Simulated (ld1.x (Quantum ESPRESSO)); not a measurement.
# Actinium: generating and testing an ultrasoft potential

Task: generate the file, and judge it by its errors in other configurations, its logarithmic derivatives, its ghosts and its cutoff.

Program: ld1.x (Quantum ESPRESSO) 7.5. Reference atom: LDA (PW92), scalar-relativistic, spherical and spin-unpolarised. All values are calculated.

## Step 1: Starting point

The settings as typed:

- element: actinium (Ac, Z = 89)
- type: ultrasoft
- frozen core: [Xe] 4f14 5d10 6s2
- valence charge: 9
- reference configuration: 5f0 6p6 6d1 7s0 7p0 (charge +2)
- partial waves: 7s (bound, empty): rcut 2.95, rcutus 3.75 bohr; 7s channel at -0.55 Ry: rcut 2.95, rcutus 3.75 bohr; 6p (bound): rcut 2.75, rcutus 3.10 bohr; 7p (bound, empty): rcut 2.75, rcutus 3.10 bohr; 6d (bound): rcut 2.70, rcutus 3.20 bohr; 6d channel at -0.5 Ry: rcut 2.70, rcutus 3.20 bohr; 5f (bound, empty): rcut 1.70, rcutus 1.95 bohr; 5f channel at 3.6 Ry: rcut 1.70, rcutus 1.95 bohr
- local potential: all-electron potential smoothed inside 2.10 bohr (lloc = -2)
- core correction: not asked for
- augmentation charge: built from norm-conserving waves at rcut, not smoothed further

The outer shells as boxes (Hund's rule for the drawing; the calculation is spin-unpolarised):

```
[Xe] core
4f [↑↓][↑↓][↑↓][↑↓][↑↓][↑↓][↑↓]
5d [↑↓][↑↓][↑↓][↑↓][↑↓]
6s [↑↓]
5f [  ][  ][  ][  ][  ][  ][  ]
6p [↑↓][↑↓][↑↓]
6d [↑ ][  ][  ][  ][  ]
7s [  ]
7p [  ][  ][  ]
```

The nodes and maxima of the atom's own shells, from an earlier all-electron run, set the scale for the radii.

All-electron outer shells of the reference configuration (LDA (PW92), scalar-relativistic, ld1.x):

| shell | level (eV) | outermost node (bohr) | outermost maximum (bohr) |
| --- | --- | --- | --- |
| 5d | -92.87 | 0.45 | 0.86 |
| 6s | -53.41 | 0.83 | 1.45 |
| 6p | -32.69 | 0.95 | 1.75 |
| 7s | -14.15 | 1.87 | 3.40 |
| 6d | -13.56 | 1.17 | 2.49 |
| 5f | -12.38 | 0.47 | 1.25 |
| 7p | -9.68 | 2.31 | 4.31 |

## Step 2: Generating the potential

File Ac.in:

```
 &input
   title='Ac', zed=89., rel=1, dft='PW', iswitch=3,
   config='[Rn] 5f0 6d1 7s0 7p0',
   nld=4, rlderiv=4.05, eminld=-4.0, emaxld=5.0, deld=0.02
 /
 &inputp
   pseudotype=3, tm=.true., lloc=-2, rcloc=2.10,
   nlcc=.false.,
   file_pseudopw='Ac.UPF', file_wfcaegen='ae.wfc', file_wfcncgen='nc.wfc', file_beta='beta', file_chi='chi', file_wfcusgen='us.wfc'
 /
8
7S  1  0   0.00   0.00  2.95  3.75  0.0
7S  1  0   0.00  -0.55  2.95  3.75  0.0
6P  2  1   6.00   0.00  2.75  3.10  0.0
7P  3  1   0.00   0.00  2.75  3.10  0.0
6D  3  2   1.00   0.00  2.70  3.20  0.0
6D  3  2   0.00  -0.50  2.70  3.20  0.0
5F  4  3   0.00   0.00  1.70  1.95  0.0
5F  4  3   0.00   3.60  1.70  1.95  0.0
 &test
   configts(1)='5f0 6p6 6d1 7s0 7p0'
 /
```

On the command line:

```
$ ld1.x < Ac.in > Ac.out
```

What the program wrote to Ac.out (without the banner and most projector matrices):

```text
     Program LD1 v.7.5
     --------------------------- All-electron run ----------------------------

     Ac
     scalar relativistic calculation

     atomic number is 89.00
     dft =PW   lsd =0 sic =0 latt =0  beta=0.20 tr2=1.0E-14
     Exchange-correlation= PW
                           (   1   4   0   0   0   0   0)
     mesh =1289 r(mesh) = 100.62127 a.u. xmin = -7.00 dx = 0.01250
     1 Ry =  13.60569312 eV, c = 137.03599908

     n l     nl                  e(Ry)          e(Ha)          e(eV)
     1 0     1S 1( 2.00)     -7868.5279     -3934.2640   -107056.7763
     2 0     2S 1( 2.00)     -1453.4434      -726.7217    -19775.1043
     2 1     2P 1( 6.00)     -1220.5794      -610.2897    -16606.8286
     3 0     3S 1( 2.00)      -363.1189      -181.5594     -4940.4837
     3 1     3P 1( 6.00)      -297.9461      -148.9731     -4053.7634
     4 0     4S 1( 2.00)       -90.8643       -45.4321     -1236.2715
     4 1     4P 1( 6.00)       -69.5540       -34.7770      -946.3310
     3 2     3D 1(10.00)      -238.5689      -119.2845     -3245.8953
     5 0     5S 1( 2.00)       -20.2559       -10.1279      -275.5953
     5 1     5P 1( 6.00)       -13.8044        -6.9022      -187.8190
     4 2     4D 1(10.00)       -47.1670       -23.5835      -641.7395
     6 0     6S 1( 2.00)        -3.9256        -1.9628       -53.4106
     5 2     5D 1(10.00)        -6.8260        -3.4130       -92.8718
     4 3     4F 1(14.00)       -23.0641       -11.5320      -313.8030
     6 1     6P 1( 6.00)        -2.4025        -1.2013       -32.6877
     5 3     5F 1( 0.00)        -0.9097        -0.4549       -12.3773
     6 2     6D 1( 1.00)        -0.9963        -0.4982       -13.5554
     7 0     7S 1( 0.00)        -1.0400        -0.5200       -14.1503
     7 1     7P 1( 0.00)        -0.7116        -0.3558        -9.6814

     final scf error:  6.4E-15 reached in  25 iterations

     Etot =  -51380.295790 Ry,  -25690.147895 Ha, -699064.537089 eV

     Ekin =   59684.953003 Ry,   29842.476502 Ha,  812055.154620 eV
     Encl = -129390.097682 Ry,  -64695.048841 Ha,-1760441.962209 eV
     Eh   =   19187.850574 Ry,    9593.925287 Ha,  261064.006595 eV
     Exc  =    -863.001685 Ry,    -431.500843 Ha,  -11741.736094 eV

     normalization and overlap integrals

     s(1S/1S) =  1.000000  <r> =   0.0143  <r2> =    0.0003  r(max) =   0.0086
     s(2S/2S) =  1.000000  <r> =   0.0602  <r2> =    0.0043  r(max) =   0.0510
     s(2P/2P) =  1.000000  <r> =   0.0556  <r2> =    0.0038  r(max) =   0.0428
     s(3S/3S) =  1.000000  <r> =   0.1553  <r2> =    0.0276  r(max) =   0.1439
     s(3P/3P) =  1.000000  <r> =   0.1588  <r2> =    0.0293  r(max) =   0.1457
     s(4S/4S) =  1.000000  <r> =   0.3378  <r2> =    0.1288  r(max) =   0.3203
     s(4P/4P) =  1.000000  <r> =   0.3628  <r2> =    0.1494  r(max) =   0.3409
     s(3D/3D) =  1.000000  <r> =   0.1443  <r2> =    0.0243  r(max) =   0.1193
     s(5S/5S) =  1.000000  <r> =   0.7135  <r2> =    0.5690  r(max) =   0.6696
     s(5P/5P) =  1.000000  <r> =   0.8045  <r2> =    0.7266  r(max) =   0.7493
     s(4D/4D) =  1.000000  <r> =   0.3775  <r2> =    0.1641  r(max) =   0.3452
     s(6S/6S) =  1.000000  <r> =   1.5931  <r2> =    2.8336  r(max) =   1.4533
     s(5D/5D) =  1.000000  <r> =   0.9608  <r2> =    1.0500  r(max) =   0.8597
     s(4F/4F) =  1.000000  <r> =   0.3788  <r2> =    0.1688  r(max) =   0.3009
     s(6P/6P) =  1.000000  <r> =   1.9532  <r2> =    4.2819  r(max) =   1.7531
     s(5F/5F) =  1.000000  <r> =   1.8041  <r2> =    4.0721  r(max) =   1.2509
     s(6D/6D) =  1.000000  <r> =   2.9445  <r2> =    9.8622  r(max) =   2.4877
     s(7S/7S) =  1.000000  <r> =   3.7041  <r2> =   15.2482  r(max) =   3.4003
     s(7P/7P) =  1.000000  <r> =   4.6540  <r2> =   24.1109  r(max) =   4.3118

     ------------------------ End of All-electron run ------------------------

     --------------------- Generating US pseudopotential ---------------------

      Generating local potential from pseudized AE potential:
      Matching radius rcloc =   2.1000
      Enforcing V''(0)=0 (lloc=-2)

      Local pseudo, rcloc= 2.088 Estimated cut-off energy=     7.25 Ry

      Wfc   7S  rcut= 2.963  Using Troullier-Martins method
      Wfc-us  7S rcutus= 3.711  Estimated cut-off energy=     3.39 Ry

      Wfc   7S  rcut= 2.963  Using Troullier-Martins method
      Wfc-us  7S rcutus= 3.711  Estimated cut-off energy=     4.24 Ry

      Wfc   6P  rcut= 2.749  Using Troullier-Martins method
      Wfc-us  6P rcutus= 3.115  Estimated cut-off energy=     8.93 Ry

      Wfc   7P  rcut= 2.749  Using Troullier-Martins method
      Wfc-us  7P rcutus= 3.115  Estimated cut-off energy=    16.69 Ry

      Wfc   6D  rcut= 2.681  Using Troullier-Martins method
      Wfc-us  6D rcutus= 3.194  Estimated cut-off energy=    11.29 Ry

      Wfc   6D  rcut= 2.681  Using Troullier-Martins method
      Wfc-us  6D rcutus= 3.194  Estimated cut-off energy=    13.21 Ry

      Wfc   5F  rcut= 1.710  Using Troullier-Martins method
      Wfc-us  5F rcutus= 1.937  Estimated cut-off energy=    41.65 Ry

      Wfc   5F  rcut= 1.710  Using Troullier-Martins method
      Wfc-us  5F rcutus= 1.937  Estimated cut-off energy=    37.43 Ry

     ------------------- End of pseudopotential generation -------------------

     [... the all-electron block is printed once more ...]


     Computing logarithmic derivative in   4.02544

       Warning: n=3, l=1 expected 1 nodes, found 2
       Setting wfc to zero for this iteration
       (This warning will only be printed once per wavefunction)

       Zero norm: self consistency problem; state:  5 (l=  1, j=0.0)
     Computing logarithmic derivative in   4.02544
     Computing the partial wave expansion
     R is outside the sphere for l=    0 j= 0.00
     R is outside the sphere for l=    0 j= 0.00
     R is outside the sphere for l=    1 j= 0.00
     R is outside the sphere for l=    1 j= 0.00
     R is outside the sphere for l=    2 j= 0.00
     R is outside the sphere for l=    2 j= 0.00
     R is outside the sphere for l=    3 j= 0.00
     R is outside the sphere for l=    3 j= 0.00

     ---------------------- Testing the pseudopotential ----------------------

     Ac
     scalar relativistic calculation

     atomic number is 89.00   valence charge is  9.00
     dft =PW   lsd =0 sic =0 latt =0  beta=0.20 tr2=1.0E-14
     mesh =1289 r(mesh) = 100.62127 xmin = -7.00 dx = 0.01250

     n l     nl             e AE (Ry)        e PS (Ry)    De AE-PS (Ry)
     4 3     5F   1( 0.00)       -0.90971       -0.90971       -0.00000
     2 1     6P   1( 6.00)       -2.40250       -2.40250       -0.00000
     3 2     6D   1( 1.00)       -0.99631       -0.99631        0.00000
     1 0     7S   1( 0.00)       -1.04003       -1.04003        0.00000
     3 1     7P   1( 0.00)       -0.71157       -0.71157        0.00000

     eps = 5.7E-17  iter =  3

     Etot =  -51380.295790 Ry,  -25690.147895 Ha, -699064.537089 eV
     Etotps =   -35.155147 Ry,     -17.577574 Ha,    -478.310144 eV

     Ekin =      10.196093 Ry,       5.098046 Ha,     138.724909 eV
     Encl =     -65.548102 Ry,     -32.774051 Ha,    -891.827367 eV
     Ehrt =      21.184362 Ry,      10.592181 Ha,     288.227927 eV
     Ecxc =      -4.708173 Ry,      -2.354087 Ha,     -64.057960 eV
     Epseu=       3.720674 Ry,       1.860337 Ha,      50.622348 eV

     ---------------------- End of pseudopotential test ----------------------
```

It took 3.2 s on 1 thread of Neoverse-V2, shared host. (Generation and the later configuration tests together.)

Partial waves on a coarse radial grid (AE all-electron, PS pseudo):

```tsv
r (bohr)	5f AE	5f PS
0.188	-0.3037	0.0014
0.375	-0.2087	0.0203
0.562	0.1912	0.0871
0.750	0.5100	0.2196
0.938	0.6869	0.3986
1.125	0.7585	0.5724
1.312	0.7671	0.6889
1.500	0.7408	0.7248
1.688	0.6967	0.6973
1.875	0.6450	0.6451
2.062	0.5910	0.5910
2.250	0.5375	0.5375
2.438	0.4864	0.4864
2.625	0.4387	0.4387
2.812	0.3945	0.3945
3.000	0.3537	0.3537
3.188	0.3163	0.3163
3.375	0.2826	0.2826
3.562	0.2519	0.2519
3.750	0.2240	0.2240
3.938	0.1989	0.1989
4.125	0.1765	0.1765
4.312	0.1563	0.1563
4.500	0.1381	0.1381
4.688	0.1219	0.1219
4.875	0.1075	0.1075
```

(Part 1 of 2 ends here.)
